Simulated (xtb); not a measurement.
# SiH2SClO (SMILES O[SiH]([S])Cl) at GFN2-xTB

Wanted: a geometry optimisation of SiH2SClO. 

Program for the calculation: xtb 6.7.1.

1 further run of the same task is left out (set aside as unsound or not needed).

### 1 The system as given

The species is SiH2SClO (6 atoms), meant as a doublet with charge 0. SMILES: `O[SiH]([S])Cl`. All atoms were displaced at random from a relaxed shape. The run starts from this shape.

Bond lengths: O1–Si2 1.724 Å, Si2–S3 2.209 Å, Si2–Cl4 2.035 Å, O1–H5 0.974 Å, Si2–H6 1.286 Å. Angles: O1–Si2–S3 103.3°, O1–Si2–Cl4 111.2°, S3–Si2–Cl4 107.4°, O1–Si2–H6 107.8°, S3–Si2–H6 111.0°, Cl4–Si2–H6 115.4°, Si2–O1–H5 128.6°.

### 2 A geometry optimisation at GFN2-xTB

Contents of coord:

```
$coord
     -2.058440873032      0.600139222659     -1.333560828887  o
      0.917348649938      0.022242076487     -0.139745246916  si
      0.797880164339      1.787680913896      3.641766803811  s
      1.507056584389     -3.744076576199      0.368572183347  cl
     -3.692524847519      0.178843680435     -0.596378667671  h
      2.526072499832      1.144342552028     -1.574576498822  h
$end
```

Started as:

```console
$ xtb coord -o vtight -c 0 -u 1 --gfn 2 > coord.out
```

Log:

```text
* xtb version 6.7.1
   ID    Z sym.   atoms
    1    8 o      1
    2   14 si     2
    3   16 s      3
    4   17 cl     4
    5    1 h      5, 6

           -------------------------------------------------
          |                Calculation Setup                |
           -------------------------------------------------

          program call               : xtb coord -o vtight -c 0 -u 1 --gfn 2
          coordinate file            : coord
          omp threads                :                     1

           -------------------------------------------------
          |                 G F N 2 - x T B                 |
           -------------------------------------------------

      * Hamiltonian:
        H0-scaling (s, p, d)           1.850000    2.230000    2.230000
        zeta-weighting                 0.500000
      * Dispersion:
        s8                             2.700000
        a1                             0.520000
        a2                             5.000000
        s9                             5.000000
      * Repulsion:
        kExp                           1.500000    1.000000
        rExp                           1.000000
      * Coulomb:
        alpha                          2.000000
        third order                    shell-resolved
        anisotropic                    true
        a3                             3.000000
        a5                             4.000000
        cn-shift                       1.200000
        cn-exp                         4.000000
        max-rad                        5.000000

          ...................................................
          :                      SETUP                      :
          :.................................................:
          :  # basis functions                  36          :
          :  # atomic orbitals                  33          :
          :  # shells                           13          :
          :  # electrons                        25          :
          :  max. iterations                   250          :
          :  Hamiltonian                  GFN2-xTB          :
          :  restarted?                      false          :
          :  GBSA solvation                  false          :
          :  PC potential                    false          :
          :  electronic temp.          300.0000000     K    :
          :  accuracy                    1.0000000          :
          :  -> integral cutoff          0.2500000E+02      :
          :  -> integral neglect         0.1000000E-07      :
          :  -> SCF convergence          0.1000000E-05 Eh   :
          :  -> wf. convergence          0.1000000E-03 e    :
          :  Broyden damping             0.4000000          :
          :  net charge                          0          :
          :  unpaired electrons                  1          :
          ...................................................

 iter      E             dE          RMSdq      gap      omega  full diag
   1    -14.6495476 -0.146495E+02  0.748E+00    6.18       0.0  T
   2    -14.7153735 -0.658260E-01  0.417E+00    4.59       1.0  T
   3    -14.7242720 -0.889846E-02  0.487E+00    5.23       1.0  T
[... 13 lines of this table left out ...]
  17    -14.7347015 -0.184240E-09  0.218E-04    5.04     187.3  T

   *** convergence criteria satisfied after 17 iterations ***

         #    Occupation            Energy/Eh            Energy/eV
      -------------------------------------------------------------
         1        2.0000           -1.0685190             -29.0759
       ...           ...                  ...                  ...
         7        2.0000           -0.4987709             -13.5722
         8        2.0000           -0.4739194             -12.8960
         9        2.0000           -0.4554588             -12.3937
[... 8 lines of this table left out ...]
        18                         -0.0395898              -1.0773
       ...                                ...                  ...
        33                          1.3015445              35.4168
      -------------------------------------------------------------
                  HL-Gap            0.1850373 Eh            5.0351 eV
             Fermi-level           -0.3527558 Eh           -9.5990 eV

 SCC (total)                   0 d,  0 h,  0 min,  0.005 sec
 SCC setup                      ...        0 min,  0.000 sec (  1.143%)
 Dispersion                     ...        0 min,  0.000 sec (  0.371%)
 classical contributions        ...        0 min,  0.000 sec (  0.200%)
 integral evaluation            ...        0 min,  0.001 sec ( 17.807%)
 iterations                     ...        0 min,  0.003 sec ( 57.687%)
 molecular gradient             ...        0 min,  0.001 sec ( 21.446%)
 printout                       ...        0 min,  0.000 sec (  1.191%)

[... 3 lines left out ...]
         :: total energy             -14.664215403743 Eh    ::
[... 39 lines left out ...]
          :   energy convergence         0.1000000E-06 Eh   :
          :   grad. convergence          0.2000000E-03 Eh/α :
[... 27 lines left out ...]
 * total energy  :   -14.6642154 Eh     change       -0.1064588E-09 Eh
[... 16 lines left out ...]
 * total energy  :   -14.6842531 Eh     change       -0.2003771E-01 Eh
[... 16 lines left out ...]
 * total energy  :   -14.6867483 Eh     change       -0.2495156E-02 Eh
[... 16 lines left out ...]
 * total energy  :   -14.6870322 Eh     change       -0.2839636E-03 Eh
[... 16 lines left out ...]
 * total energy  :   -14.6871442 Eh     change       -0.1119846E-03 Eh
[... 16 lines left out ...]
 * total energy  :   -14.6871514 Eh     change       -0.7169780E-05 Eh
[... 16 lines left out ...]
 * total energy  :   -14.6871596 Eh     change       -0.8175490E-05 Eh
[... 16 lines left out ...]
 * total energy  :   -14.6871607 Eh     change       -0.1130188E-05 Eh
[... 16 lines left out ...]
 * total energy  :   -14.6871627 Eh     change       -0.1978959E-05 Eh
[... 16 lines left out ...]
 * total energy  :   -14.6871631 Eh     change       -0.3872736E-06 Eh
[... 17 lines left out ...]
 * total energy  :   -14.6871633 Eh     change       -0.2637678E-06 Eh
[... 16 lines left out ...]
 * total energy  :   -14.6871635 Eh     change       -0.2185515E-06 Eh
[... 16 lines left out ...]
 * total energy  :   -14.6871636 Eh     change       -0.7243274E-07 Eh
[... 4 lines left out ...]
   *** GEOMETRY OPTIMIZATION CONVERGED AFTER 13 ITERATIONS ***
[... 2 lines left out ...]
 total energy gain   :        -0.0229482 Eh      -14.4002 kcal/mol
[... 15 lines left out ...]
 final structure:
[... 30 lines left out ...]
          |                Final Singlepoint                |
[... 18 lines left out ...]
          :  -> SCF convergence          0.1000000E-05 Eh   :
          :  -> wf. convergence          0.1000000E-03 e    :
[... 11 lines left out ...]
   *** convergence criteria satisfied after 4 iterations ***
[... 16 lines left out ...]
 SCC (total)                   0 d,  0 h,  0 min,  0.003 sec
 SCC setup                      ...        0 min,  0.000 sec (  1.316%)
 Dispersion                     ...        0 min,  0.000 sec (  0.346%)
 classical contributions        ...        0 min,  0.000 sec (  0.151%)
 integral evaluation            ...        0 min,  0.001 sec ( 26.840%)
 iterations                     ...        0 min,  0.001 sec ( 24.266%)
 molecular gradient             ...        0 min,  0.001 sec ( 43.810%)
 printout                       ...        0 min,  0.000 sec (  2.978%)

         :::::::::::::::::::::::::::::::::::::::::::::::::::::
         ::                     SUMMARY                     ::
         :::::::::::::::::::::::::::::::::::::::::::::::::::::
         :: total energy             -14.687163614680 Eh    ::
         :: gradient norm              0.000073552610 Eh/a0 ::
         :: HOMO-LUMO gap              5.909604249287 eV    ::
         ::.................................................::
         :: SCC energy               -14.746087126338 Eh    ::
         :: -> isotropic ES            0.044563928377 Eh    ::
         :: -> anisotropic ES         -0.000326817481 Eh    ::
         :: -> anisotropic XC          0.000007684506 Eh    ::
         :: -> dispersion             -0.004441807811 Eh    ::
         :: repulsion energy           0.058923511658 Eh    ::
         :: add. restraining           0.000000000000 Eh    ::
         :: total charge               0.000000000011 e     ::
         :::::::::::::::::::::::::::::::::::::::::::::::::::::

           -------------------------------------------------
          |                Property Printout                |
           -------------------------------------------------

    * Orbital Energies and Occupations

         #    Occupation            Energy/Eh            Energy/eV
      -------------------------------------------------------------
         1        2.0000           -1.0671778             -29.0394
         2        2.0000           -0.7867895             -21.4096
         3        2.0000           -0.7177377             -19.5306
[... 20 lines of this table left out ...]
        24                          0.0096249               0.2619
       ...                                ...                  ...
        33                          0.8169301              22.2298
      -------------------------------------------------------------
                  HL-Gap            0.2171740 Eh            5.9096 eV
             Fermi-level           -0.3495020 Eh           -9.5104 eV

     #   Z          covCN         q      C6AA      α(0)
     1   8 o        1.576    -0.445    21.794     6.299
     2  14 si       3.375     0.563   107.611    20.553
     3  16 s        0.879    -0.200   147.556    20.546
     4  17 cl       0.807    -0.222   106.058    15.754
     5   1 h        0.808     0.326     0.646     1.262
     6   1 h        0.923    -0.022     3.473     2.914

 Mol. C6AA /au·bohr⁶  :       1587.932061
 Mol. C8AA /au·bohr⁸  :      71580.722730
 Mol. α(0) /au        :         67.329982

Wiberg/Mayer (AO) data.
largest (>0.10) Wiberg bond orders for each atom

 ---------------------------------------------------------------------------
     #   Z sym  total        # sym  WBO       # sym  WBO       # sym  WBO
 ---------------------------------------------------------------------------
     1   8 o    2.219 --     2 si   1.221     5 h    0.867
     2  14 si   4.143 --     1 o    1.221     4 cl   1.070     3 s    0.973
                             6 h    0.859
     3  16 s    1.125 --     2 si   0.973
     4  17 cl   1.215 --     2 si   1.070
     5   1 h    0.893 --     1 o    0.867
     6   1 h    0.992 --     2 si   0.859
 ---------------------------------------------------------------------------

Topologies differ in total number of bonds
Writing topology from bond orders to xtbtopo.mol

molecular dipole:
                 x           y           z       tot (Debye)
 q only:       -0.414       0.255      -0.398
   full:       -0.467      -0.121      -0.627       2.011
molecular quadrupole (traceless):
                xx          xy          yy          xz          yz          zz
 q only:        5.659       1.687      -3.129      -1.615      -0.908      -2.531
  q+dip:        7.810       1.719      -2.542      -2.748      -2.696      -5.268
   full:        7.873       1.413      -2.460      -2.459      -2.209      -5.414

           -------------------------------------------------
          |                Geometry Summary                 |
           -------------------------------------------------

      molecular mass/u    :      113.6185101
   center of mass at/Å    :        0.3064032      -0.3002075       0.4982536
  moments of inertia/u·Å² :        0.1076659E+03   0.2035532E+03   0.2870379E+03
rotational constants/cm⁻¹ :        0.1565735E+00   0.8281686E-01   0.5872963E-01

 * 5 selected distances

     #   Z          #   Z                                           value/Å
     1   8 o        2  14 si                                      1.6138528
     2  14 si       3  16 s                                       2.1366120 (max)
     2  14 si       4  17 cl                                      2.0170995
     1   8 o        5   1 h                                       0.9550311 (min)
     2  14 si       6   1 h                                       1.4429105

 * 5 distinct bonds (by element types)

   Z      Z             #   av. dist./Å        max./Å        min./Å
   1 H    8 O           1     0.9550311     0.9550311     0.9550311
   1 H   14 Si          1     1.4429105     1.4429105     1.4429105
   8 O   14 Si          1     1.6138528     1.6138528     1.6138528
  14 Si  16 S           1     2.1366120     2.1366120     2.1366120
  14 Si  17 Cl          1     2.0170995     2.0170995     2.0170995

optimized geometry written to: xtbopt.coord

           -------------------------------------------------
          | TOTAL ENERGY              -14.687163614680 Eh   |
          | GRADIENT NORM               0.000073552610 Eh/α |
          | HOMO-LUMO GAP               5.909604249287 eV   |
           -------------------------------------------------

------------------------------------------------------------------------
------------------------------------------------------------------------
 total:
 * wall-time:     0 d,  0 h,  0 min,  0.070 sec
 *  cpu-time:     0 d,  0 h,  0 min,  0.070 sec
 * ratio c/w:     1.000 speedup
 SCF:
 * wall-time:     0 d,  0 h,  0 min,  0.005 sec
 *  cpu-time:     0 d,  0 h,  0 min,  0.005 sec
 * ratio c/w:     1.000 speedup
 ANC optimizer:
 * wall-time:     0 d,  0 h,  0 min,  0.059 sec
 *  cpu-time:     0 d,  0 h,  0 min,  0.058 sec
 * ratio c/w:     1.000 speedup
```

Standard error:

```text
normal termination of xtb
```

Run time: 0.095 s. Hardware: 1 thread of Intel Xeon 6975P-C (Granite Rapids), shared host.

The path in brief:

| step | energy from the first frame kept (eV) |
| --- | --- |
| 0 | 0.0000 |
| 1 | -0.5453 |
| 2 | -0.6132 |
| 3 | -0.6209 |
| 4 | -0.6239 |
| 5 | -0.6241 |
| 6 | -0.6243 |
| 7 | -0.6244 |
| 8 | -0.6244 |
| 9 | -0.6244 |
| 10 | -0.6244 |
| 11 | -0.6245 |
| 12 | -0.6245 |

After the run. Bond lengths: O1–Si2 1.614 Å, Si2–S3 2.137 Å, Si2–Cl4 2.017 Å, O1–H5 0.955 Å, Si2–H6 1.443 Å. Angles: O1–Si2–S3 110.6°, O1–Si2–Cl4 111.2°, S3–Si2–Cl4 108.5°, O1–Si2–H6 102.9°, S3–Si2–H6 110.2°, Cl4–Si2–H6 113.3°, Si2–O1–H5 125.3°.

### 3 Summary of results

Level: GFN2-xTB.

| quantity | value |
| --- | --- |
| total energy at the end | -14.68716 Eh |
| dipole moment | 2.01 D |
| HOMO energy (partly filled) | -10.99 eV |
| LUMO energy | -5.08 eV |
| dispersion energy | -11.66 kJ/mol |
| mean polarisability (D4 model) | 67.3 bohr³ |

In words: At the final geometry: Bond lengths: O1–Si2 1.614 Å, Si2–S3 2.137 Å, Si2–Cl4 2.017 Å, O1–H5 0.955 Å, Si2–H6 1.443 Å. Angles: O1–Si2–S3 110.6°, O1–Si2–Cl4 111.2°, S3–Si2–Cl4 108.5°, O1–Si2–H6 102.9°, S3–Si2–H6 110.2°, Cl4–Si2–H6 113.3°, Si2–O1–H5 125.3°. The optimisation took 13 steps and changed the energy by -0.624 eV.
